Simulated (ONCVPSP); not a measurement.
# Changing the settings of an ONCV potential for Ac

Aim: generate and test one potential in full, then change one design choice at a time and see what happens to hardness, ghosts and transferability.

Method: ONCVPSP 4.0.1, PBE, scalar-relativistic.

2 further runs of the same task are left out: 2 that didn't finish.

## Step 1: Starting point

Typed settings, in words:

```
element                 : actinium (Ac, Z = 89)
type                    : optimised norm-conserving Vanderbilt (ONCV)
frozen core             : [Xe] 4f14 5d10
valence charge          : 11
reference configuration : 6s2 6p6 6d1 7s2
partial waves           : 6s+7s: rc 2.15 bohr, ncon 3, nbas 6, qcut 4.8 1/bohr, 2 projectors; 6p: rc 2.25 bohr, ncon 3, nbas 7, qcut 3.8 1/bohr, 3 projectors, debl 0.9 Ha; 6d: rc 4.00 bohr, ncon 5, nbas 9, qcut 4.3 1/bohr, 2 projectors, debl 1.4 Ha; f scattering state at 0.35 Ha: rc 3.05 bohr, ncon 3, nbas 6, qcut 3.4 1/bohr, 2 projectors, debl 4 Ha
local potential         : polynomial inside 1.70 bohr (lpopt 5, dvloc0 4 Ha)
core correction         : Teter function, fcfact 4.5, rcfact 1.65
```

## Step 2: Generation of the first potential

The input, Ac.dat:

```
# ATOM AND REFERENCE CONFIGURATION
# atsym  z   nc   nv     iexc    psfile
  Ac 89.00   13    4        4      upf
#
#   n    l    f
    1    0    2.00
    2    0    2.00
    2    1    6.00
    3    0    2.00
    3    1    6.00
    3    2   10.00
    4    0    2.00
    4    1    6.00
    4    2   10.00
    4    3   14.00
    5    0    2.00
    5    1    6.00
    5    2   10.00
    6    0    2.00
    6    1    6.00
    6    2    1.00
    7    0    2.00
#
# PSEUDOPOTENTIAL AND OPTIMIZATION
# lmax
    3
#
#   l,   rc,      ep,       ncon, nbas, qcut
    0    2.15    0.00    3    6    4.80
    1    2.25    0.00    3    7    3.80
    2    4.00    0.00    5    9    4.30
    3    3.05    0.35    3    6    3.40
#
# LOCAL POTENTIAL
# lloc, lpopt,  rc(5),   dvloc0
    4    5    1.70    4.00
#
# VANDERBILT-KLEINMAN-BYLANDER PROJECTORs
# l, nproj, debl
    0    2    3.80
    1    3    0.90
    2    2    1.40
    3    2    4.00
#
# MODEL CORE CHARGE
# icmod, fcfact, rcfact
    3    4.50    1.65
#
# LOG DERIVATIVE ANALYSIS
# epsh1, epsh2, depsh
   -3.00    5.00    0.02
#
# OUTPUT GRID
# rlmax, drl
    6.00    0.01
#
# TEST CONFIGURATIONS
# ncnf
    4
# nvcnf
#   n    l    f
    4
    6    0    2.00
    6    1    6.00
    6    2    1.00
    7    0    1.00
#
    4
    6    0    2.00
    6    1    6.00
    6    2    1.00
    7    0    0.00
#
    4
    6    0    2.00
    6    1    6.00
    6    2    0.00
    7    0    0.00
#
    4
    6    0    2.00
    6    1    6.00
    6    2    2.00
    7    0    1.00
#
```

Started as:

```sh
$ oncvpsp.x < Ac.dat > Ac.out
```

The output, Ac.out (without the consistency checks and plot data):

```text
ONCVPSP  (Optimized Norm-Conservinng Vanderbilt PSeudopotential)
scalar-relativistic version 4.0.1

#   n    l    f        energy (Ha)
    1    0    2.00    -3.9367596E+03
    2    0    2.00    -7.2674669E+02
    2    1    6.00    -6.0996297E+02
    3    0    2.00    -1.8122699E+02
    3    1    6.00    -1.4853843E+02
    3    2   10.00    -1.1881101E+02
    4    0    2.00    -4.5031285E+01
    4    1    6.00    -3.4345182E+01
    4    2   10.00    -2.3124342E+01
    4    3   14.00    -1.1052745E+01
    5    0    2.00    -9.6571554E+00
    5    1    6.00    -6.4360339E+00
    5    2   10.00    -2.9446859E+00
    6    0    2.00    -1.4915869E+00
    6    1    6.00    -7.3944880E-01
    6    2    1.00    -8.2770368E-02
    7    0    2.00    -1.4497874E-01

Reference configufation results
  iterations    26
  all-electron total energy (Ha)   -2.57038766D+04

Begin loop to  construct optimized pseudo wave functions
and semi-local pseudopoentials for all angular momenta

Calculating optimized projector #   1

 for l=   0

    Fraction of norm inside rc  0.862136
    Optimizing pswf for qcut=   4.79 a_B^-1,  ecut=  11.47 Ha
    Residual kinetic energy error=  4.92D-05 Ha

    Energy error per electron        Cutoff
         Ha          eV             Ha
         0.01000     0.27211        7.06
         0.00100     0.02721        9.12
         0.00010     0.00272       11.34
         0.00001     0.00027       23.82

Calculating optimized projector #   2

 for l=   0

    Fraction of norm inside rc  0.050421
    Optimizing pswf for qcut=   4.79 a_B^-1,  ecut=  11.47 Ha
    Residual kinetic energy error=  2.56D-05 Ha

    Energy error per electron        Cutoff
         Ha          eV             Ha
         0.01000     0.27211        5.75
         0.00100     0.02721        8.47
         0.00010     0.00272       10.55
         0.00001     0.00027       15.20

   Wellstate for l =  1  n =  7
     eigenvalue =   0.1606
     asymptotic potential =   0.6606
     half-point radius =  5.4421

   Wellstate for l =  1  n =  8
     eigenvalue =   1.0606
     asymptotic potential =   1.5606
     half-point radius =  5.1247

Calculating optimized projector #   1

 for l=   1

    Fraction of norm inside rc  0.702425
    Optimizing pswf for qcut=   3.81 a_B^-1,  ecut=   7.24 Ha
    Residual kinetic energy error=  7.80D-04 Ha

    Energy error per electron        Cutoff
         Ha          eV             Ha
         0.01000     0.27211        2.86
         0.00100     0.02721        6.92
         0.00010     0.00272       30.69
         0.00001     0.00027       59.24

Calculating optimized projector #   2

 for l=   1

    Fraction of norm inside rc  0.109609
    Optimizing pswf for qcut=   3.81 a_B^-1,  ecut=   7.24 Ha
    Residual kinetic energy error=  6.04D-04 Ha

    Energy error per electron        Cutoff
         Ha          eV             Ha
         0.01000     0.27211        2.76
         0.00100     0.02721        6.45
         0.00010     0.00272       13.54
         0.00001     0.00027       32.60

Calculating optimized projector #   3

 for l=   1

    Fraction of norm inside rc  0.093398
    Optimizing pswf for qcut=   3.81 a_B^-1,  ecut=   7.24 Ha
    Residual kinetic energy error=  1.92D-03 Ha

    Energy error per electron        Cutoff
         Ha          eV             Ha
         0.01000     0.27211        3.88
         0.00100     0.02721        8.18
         0.00010     0.00272       17.16
         0.00001     0.00027       38.83

   Wellstate for l =  2  n =  9
     eigenvalue =   1.3172
     asymptotic potential =   1.8172
     half-point radius =  7.5045

Calculating optimized projector #   1

 for l=   2

    Fraction of norm inside rc  0.684140
    Optimizing pswf for qcut=   4.30 a_B^-1,  ecut=   9.23 Ha
    Residual kinetic energy error=  8.64D-09 Ha

    Energy error per electron        Cutoff
         Ha          eV             Ha
         0.01000     0.27211        2.71
         0.00100     0.02721        3.89
         0.00010     0.00272        4.89
         0.00001     0.00027        5.74

Calculating optimized projector #   2

 for l=   2

    Fraction of norm inside rc  0.246122
    Optimizing pswf for qcut=   4.30 a_B^-1,  ecut=   9.23 Ha
    Residual kinetic energy error=  4.46D-08 Ha

    Energy error per electron        Cutoff
         Ha          eV             Ha
         0.01000     0.27211        3.70
         0.00100     0.02721        4.88
         0.00010     0.00272        5.76
         0.00001     0.00027        6.51

WARNING wellstate: localized bound state found for n= 5 l= 3
WARNING this state with energy  0.00110515
WARNING will be used for the first projector

   Wellstate for l =  3  n =  9
     eigenvalue =   4.0011
     asymptotic potential =   4.5011
     half-point radius =  4.9051

Calculating optimized projector #   1

 for l=   3

    Fraction of norm inside rc  0.808169
    Optimizing pswf for qcut=   3.39 a_B^-1,  ecut=   5.76 Ha
    Residual kinetic energy error=  4.51D-02 Ha

    Energy error per electron        Cutoff
         Ha          eV             Ha
         0.01000     0.27211       13.34
         0.00100     0.02721       23.81
         0.00010     0.00272       87.10

Calculating optimized projector #   2

 for l=   3

    Fraction of norm inside rc  0.226104
    Optimizing pswf for qcut=   3.39 a_B^-1,  ecut=   5.76 Ha
    Residual kinetic energy error=  1.08D-01 Ha

    Energy error per electron        Cutoff
         Ha          eV             Ha
         0.01000     0.27211       21.49
         0.00100     0.02721       35.62
         0.00010     0.00272       74.84

Construct Vanderbilt / Kleinmman-Bylander projectors

B matrix Hermiticity error, ll=   0
   1   2    1.1490E-04

  Orthonormal projector coefficients  4.9570E+00  5.5624E-01

B matrix Hermiticity error, ll=   1
   1   2    8.0463E-05
   1   3   -1.6964E-04
   2   3    4.5667E-05

  Orthonormal projector coefficients  6.8409E+00  2.7580E+00  9.2549E-01

B matrix Hermiticity error, ll=   2
   1   2    4.6674E-05

  Orthonormal projector coefficients  1.6419E+00  2.7644E-01

B matrix Hermiticity error, ll=   3
   1   2   -3.1209E-04

  Orthonormal projector coefficients  2.7165E+00 -1.6275E+00

Model core correction analysis
  based on d2Exc/dn_idn_j

d2excae - all-electron derivatives

   -2.400553D-02   -1.917615D-02   -4.798651D-03   -1.555700D-03
   -1.917606D-02   -2.098696D-02   -9.596428D-03   -3.182762D-03
   -4.798462D-03   -9.596299D-03   -1.637827D-02   -1.598798D-02
   -1.555406D-03   -3.181890D-03   -1.598486D-02   -2.197228D-02

d2excps - pseudofunction derivatives with no core correction

   -3.511476D-02   -2.490151D-02   -6.103739D-03   -2.685997D-03
   -2.490290D-02   -2.293658D-02   -1.000908D-02   -3.854097D-03
   -6.103831D-03   -1.000894D-02   -1.632500D-02   -1.611721D-02
   -2.685998D-03   -3.853231D-03   -1.611408D-02   -2.211294D-02

rms 2nd derivative error    3.536007E-03

rmatch, rhocmatch    1.3983    2.5479

Teter function model core charge with specified parameters

d2excps - pseudofunction derivatives with core correction

   -1.868151D-02   -1.465789D-02   -4.423578D-03   -1.566756D-03
   -1.465789D-02   -1.532917D-02   -8.121804D-03   -3.234024D-03
   -4.423458D-03   -8.121759D-03   -1.511294D-02   -1.557599D-02
   -1.566559D-03   -3.233462D-03   -1.557285D-02   -2.150541D-02

rms 2nd derivative error    2.597817E-03

Pseudoatom total energy  -30.186260

Diagnostic tests using Vanderbilt-Kleinman-Bylander pseudopotentials
  1 or more projectors used as specified by nproj input data

   l    rcore       rmatch      e in        delta e   norm test  slope test

   0   2.1510008   2.2163098  -1.4915869   0.0000233   1.0001297   1.0001497
   0   2.1510008   2.2163098  -0.1449787   0.0000016   1.0000295   1.0000349

   1   2.2564432   2.3249537  -0.7394488   0.0000607   1.0000984   1.0002212
   1   2.2564432   2.3249537   0.1605512   0.0000066   1.0002578   1.0002578
   1   2.2564432   2.3249537   1.0605512  -0.0000043   1.0002428   1.0002428

   2   4.0071035   4.1287678  -0.0827704  -0.0000000   1.0000156   1.0000178
   2   4.0071035   4.1287678   1.3172296   0.0000026   1.0000761   1.0000761

   3   3.0614095   3.1543605   0.0011051  -0.0001872   0.9990136   0.9990136
run_diag: lschvkbbe ERROR   2   6   3  60  4.00110515E+00  4.45121566E+00
   3   3.0614095   3.1543605   4.0011051   0.4501105  87.5290767   1.3048164

 Testing for bound ghosts
   n   l    E NL Schr. Eq   E Basis Diag.   E Cutoff

   1   0       -1.491564       -1.491490     27.63
   2   0       -0.144977       -0.101112     27.63

   2   1       -0.739388       -0.739396     59.46

   3   2       -0.082770       -0.082567     27.60

 Testing for highly-localized positive-energy ghosts
       l    <radius>/rc     E Basis Diag.   E Cutoff

       0        0.569260        3.733523     27.63  WARNING - GHOST(+)

       3        0.904775        4.598732     23.06  WARNING - GHOST(+)

Test configuration 0

   n   l     f        eae           eps        diff
   1   0  2.0000-3936.75964276
   2   0  2.0000 -726.74668647
   2   1  6.0000 -609.96296862
   3   0  2.0000 -181.22699204
   3   1  6.0000 -148.53842503
   3   2 10.0000 -118.81100840
   4   0  2.0000  -45.03128508
   4   1  6.0000  -34.34518221
   4   2 10.0000  -23.12434158
   4   3 14.0000  -11.05274549
   5   0  2.0000   -9.65715540
   5   1  6.0000   -6.43603385
   5   2 10.0000   -2.94468589
   6   0  2.0000   -1.49158693   -1.49156360    2.33D-05
   6   1  6.0000   -0.73944880   -0.73938806    6.07D-05
   6   2  1.0000   -0.08277037   -0.08277041   -4.50D-08
   7   0  2.0000   -0.14497874   -0.14497712    1.63D-06

    Total energies and differences
      AE_ref= -2.57038766D+04  AE_tst= -2.57038766D+04  dif=  0.00D+00
      PS_ref= -3.01862600D+01  PS_tst= -3.01862600D+01  dif=  5.68D-14
      PSP excitation error= -5.68D-14

Test configuration 1

   n   l     f        eae           eps        diff
   1   0  2.0000-3936.97444227
   2   0  2.0000 -726.96091656
   2   1  6.0000 -610.17719622
   3   0  2.0000 -181.44124361
   3   1  6.0000 -148.75267554
   3   2 10.0000 -119.02522792
   4   0  2.0000  -45.24551349
   4   1  6.0000  -34.55939204
   4   2 10.0000  -23.33852785
   4   3 14.0000  -11.26693063
   5   0  2.0000   -9.87109469
   5   1  6.0000   -6.64983989
   5   2 10.0000   -3.15813610
   6   0  2.0000   -1.70407783   -1.70427412   -1.96D-04
   6   1  6.0000   -0.95085297   -0.95061178    2.41D-04
   6   2  1.0000   -0.27369279   -0.27378564   -9.28D-05
   7   0  1.0000   -0.31870128   -0.31919039   -4.89D-04

    Total energies and differences
      AE_ref= -2.57038766D+04  AE_tst= -2.57036466D+04  dif=  2.30D-01
      PS_ref= -3.01862600D+01  PS_tst= -2.99559824D+01  dif=  2.30D-01
      PSP excitation error= -2.43D-04

Test configuration 2

   n   l     f        eae           eps        diff
   1   0  2.0000-3937.22573634
   2   0  2.0000 -727.21147405
   2   1  6.0000 -610.42774363
   3   0  2.0000 -181.69177052
   3   1  6.0000 -149.00319744
   3   2 10.0000 -119.27572272
   4   0  2.0000  -45.49592035
   4   1  6.0000  -34.80975974
   4   2 10.0000  -23.58885545
   4   3 14.0000  -11.51725124
   5   0  2.0000  -10.12084807
   5   1  6.0000   -6.89931924
   5   2 10.0000   -3.40697541
   6   0  2.0000   -1.95050922   -1.95178044   -1.27D-03
   6   1  6.0000   -1.19388860   -1.19429617   -4.08D-04
   6   2  1.0000   -0.49092224   -0.49226999   -1.35D-03

    Total energies and differences
      AE_ref= -2.57038766D+04  AE_tst= -2.57032332D+04  dif=  6.43D-01
      PS_ref= -3.01862600D+01  PS_tst= -2.95411667D+01  dif=  6.45D-01
      PSP excitation error= -1.64D-03

Test configuration 3

psatom: WARNING lschvkbb convergence error n,l,iter=   3   2   4
ea(ii),et,emin,emax -8.949446E-02 -9.844390E-02 -9.844390E-02 -9.844390E-02
run_config: WARNING for fully non-local PS atom, stg. 1
 WARNING no output for configuration 4

Test configuration 4

   n   l     f        eae           eps        diff
   1   0  2.0000-3936.73076921
   2   0  2.0000 -726.71617107
   2   1  6.0000 -609.93247855
   3   0  2.0000 -181.19667910
   3   1  6.0000 -148.50812167
   3   2 10.0000 -118.78057672
   4   0  2.0000  -45.00117294
   4   1  6.0000  -34.31506666
   4   2 10.0000  -23.09419061
   4   3 14.0000  -11.02260776
   5   0  2.0000   -9.62712304
   5   1  6.0000   -6.40597809
   5   2 10.0000   -2.91426439
   6   0  2.0000   -1.46144716   -1.46266125   -1.21D-03
   6   1  6.0000   -0.71284401   -0.71275313    9.09D-05
   6   2  2.0000   -0.06768698   -0.06744004    2.47D-04
   7   0  1.0000   -0.13379404   -0.13423313   -4.39D-04

    Total energies and differences
      AE_ref= -2.57038766D+04  AE_tst= -2.57038125D+04  dif=  6.41D-02
      PS_ref= -3.01862600D+01  PS_tst= -3.01216293D+01  dif=  6.46D-02
      PSP excitation error= -4.98D-04
```

Wall time 5.9 s (1 thread of AMD EPYC 9R45, shared host).

The projector energies used in the f channel were 0.001, 4.001 Ha; the program set a typed value aside.

Partial waves on a coarse radial grid (AE all-electron, PS pseudo):

| r (bohr) | 6p AE | 6p PS | 6d AE | 6d PS |
| --- | --- | --- | --- | --- |
| 0.200 | 0.1067 | 0.0238 | 0.0788 | 0.0014 |
| 0.400 | 0.0373 | 0.0912 | 0.0570 | 0.0111 |
| 0.600 | -0.4281 | 0.1940 | -0.1958 | 0.0354 |
| 0.800 | -0.2957 | 0.3227 | -0.2467 | 0.0775 |
| 1.000 | 0.1026 | 0.4638 | -0.1391 | 0.1367 |
| 1.200 | 0.4697 | 0.5976 | 0.0247 | 0.2087 |
| 1.400 | 0.7088 | 0.7048 | 0.1858 | 0.2870 |
| 1.600 | 0.8223 | 0.7755 | 0.3202 | 0.3643 |
| 1.800 | 0.8417 | 0.8058 | 0.4217 | 0.4336 |
| 2.000 | 0.8007 | 0.7899 | 0.4923 | 0.4899 |
| 2.200 | 0.7266 | 0.7264 | 0.5368 | 0.5308 |
| 2.400 | 0.6385 | 0.6384 | 0.5608 | 0.5559 |
| 2.600 | 0.5485 | 0.5484 | 0.5696 | 0.5669 |
| 2.800 | 0.4634 | 0.4634 | 0.5674 | 0.5663 |
| 3.000 | 0.3869 | 0.3869 | 0.5574 | 0.5573 |
| 3.200 | 0.3201 | 0.3201 | 0.5422 | 0.5423 |
| 3.400 | 0.2630 | 0.2630 | 0.5235 | 0.5236 |
| 3.600 | 0.2149 | 0.2149 | 0.5025 | 0.5025 |
| 3.800 | 0.1748 | 0.1748 | 0.4801 | 0.4801 |
| 4.000 | 0.1417 | 0.1417 | 0.4568 | 0.4568 |
| 4.200 | 0.1145 | 0.1145 | 0.4330 | 0.4330 |
| 4.400 | 0.0922 | 0.0922 | 0.4092 | 0.4092 |
| 4.600 | 0.0741 | 0.0741 | 0.3856 | 0.3856 |
| 4.800 | 0.0594 | 0.0594 | 0.3623 | 0.3623 |
| 5.000 | 0.0475 | 0.0475 | 0.3397 | 0.3397 |
| 5.200 | 0.0380 | 0.0380 | 0.3177 | 0.3177 |

Densities times 4π (e/bohr³); a dash where the program caps the true core:

| r (bohr) | pseudo valence | true core | model core |
| --- | --- | --- | --- |
| 0.200 | 0.2548 | – | 11.2 |
| 0.600 | 1.17 | – | 9.246 |
| 1.000 | 2.31 | – | 6.259 |
| 1.400 | 2.443 | 2.526 | 3.417 |
| 1.800 | 1.674 | 0.2819 | 1.46 |
| 2.200 | 0.8563 | 0.03136 | 0.4618 |
| 2.600 | 0.3886 | 0.003531 | 0.09656 |
| 3.000 | 0.1948 | 0.0004043 | 0.009803 |
| 3.400 | 0.1124 | 4.717e-05 | 4.646e-05 |
| 3.800 | 0.07194 | 5.61e-06 | 0.0002393 |
| 4.200 | 0.04824 | 7.141e-07 | 8.905e-05 |
| 4.600 | 0.03265 | 1e-07 | 9.333e-08 |
| 5.000 | 0.02194 | 0 | 1.08e-05 |

## Step 3: The configuration tests of the same run

1 test gave no usable energy difference (6s2 6p6 6d0 7s0).

Excitation and ionisation energies from 6s2 6p6 6d1 7s2, with the error of the potential.

| valence configuration | charge | ΔE all-electron (eV) | error AE − PS (meV) |
| --- | --- | --- | --- |
| 6s2 6p6 6d1 7s1 | +1 | 6.260 | -6.6 |
| 6s2 6p6 6d1 7s0 | +2 | 17.509 | -45 |
| 6s2 6p6 6d2 7s1 | 0 | 1.745 | -14 |

## Step 4: Logarithmic derivatives

Taken from the files of the generation run. The phase is arctan(r·R′/R) of the radial function R, unwrapped, with energies in Ha. A pole is an energy at which the radial function vanishes at the test radius. The pseudo phase is shifted by a multiple of π to meet the all-electron one at the reference energy. Levels narrower than the energy grid can be missing from the poles. The last column is the largest difference on the grid between −0.5 and +0.5 Ha.

| channel | radius (bohr) | reference (Ha) | poles AE | poles PS | window around the reference with phases within 0.05 rad (Ha) | largest difference near zero (rad) |
| --- | --- | --- | --- | --- | --- | --- |
| s | 2.18 | -0.14 | -0.89 | -0.89, 3.65 | below 3.3 | 0.000 |
| p | 2.28 | -0.74 | 0.17 | 0.17 | the whole range | 0.000 |
| d | 4.06 | -0.08 | -2.94, 0.10, 1.59, 3.95 | 0.10, 1.59, 3.59 | -2.9 to 2.4 | 0.001 |
| f | 3.10 | 0.00 | 0.11, 2.01 | 0.18, 4.48 | 0.0 to 0.1 | 0.406 |

Phases (rad) along the scan:

| E (Ha) | f AE | f PS | p AE | p PS |
| --- | --- | --- | --- | --- |
| -2.98 | 1.423 | 1.441 | 1.279 | 1.279 |
| -2.54 | 1.410 | 1.432 | 1.219 | 1.219 |
| -2.10 | 1.392 | 1.421 | 1.109 | 1.109 |
| -1.66 | 1.367 | 1.406 | 0.835 | 0.835 |
| -1.22 | 1.329 | 1.385 | -0.142 | -0.142 |
| -0.78 | 1.259 | 1.347 | -1.142 | -1.142 |
| -0.34 | 1.033 | 1.218 | -1.429 | -1.429 |
| 0.10 | -1.542 | -1.479 | -1.556 | -1.556 |
| 0.54 | -2.246 | -1.703 | -1.640 | -1.640 |
| 0.98 | -4.116 | -1.773 | -1.719 | -1.719 |
| 1.42 | -4.548 | -1.844 | -1.819 | -1.819 |
| 1.86 | -4.681 | -1.954 | -2.002 | -2.002 |
| 2.30 | -4.773 | -2.193 | -2.520 | -2.521 |
| 2.74 | -4.900 | -2.943 | -3.748 | -3.749 |
| 3.18 | -5.456 | -4.023 | -4.287 | -4.288 |
| 3.62 | -7.454 | -4.402 | -4.466 | -4.467 |
| 4.06 | -7.704 | -4.564 | -4.553 | -4.555 |
| 4.50 | -7.784 | -4.723 | -4.606 | -4.609 |
| 4.94 | -7.830 | -7.469 | -4.644 | -4.647 |

## Step 5: Plane-wave cutoff and ghosts

Read off the output, the cutoffs (Ha) at which the residual kinetic energy of the hardest occupied pseudo-wave falls to 1 and 0.1 mHa per electron: 9.1 Ha and 31 Ha.

The program's own ghost test: no bound ghost flagged; GHOST(+) flagged for s at 101.6 eV, f at 125.1 eV.

Cutoff (Ha) at which the first wave of each channel reaches a given error (Ha per electron):

| error | s | p | d | f |
| --- | --- | --- | --- | --- |
| 1.0e-02 | 7.1 | 2.9 | 2.7 | 13.3 |
| 3.2e-03 | 8.3 | 4.5 | 3.3 | 17.1 |
| 1.0e-03 | 9.1 | 6.9 | 3.9 | 23.8 |
| 3.2e-04 | 10.0 | 16.2 | 4.5 | 39.9 |
| 1.0e-04 | 11.3 | 30.7 | 4.9 | 87.1 |

(Part 1 of 3 ends here.)
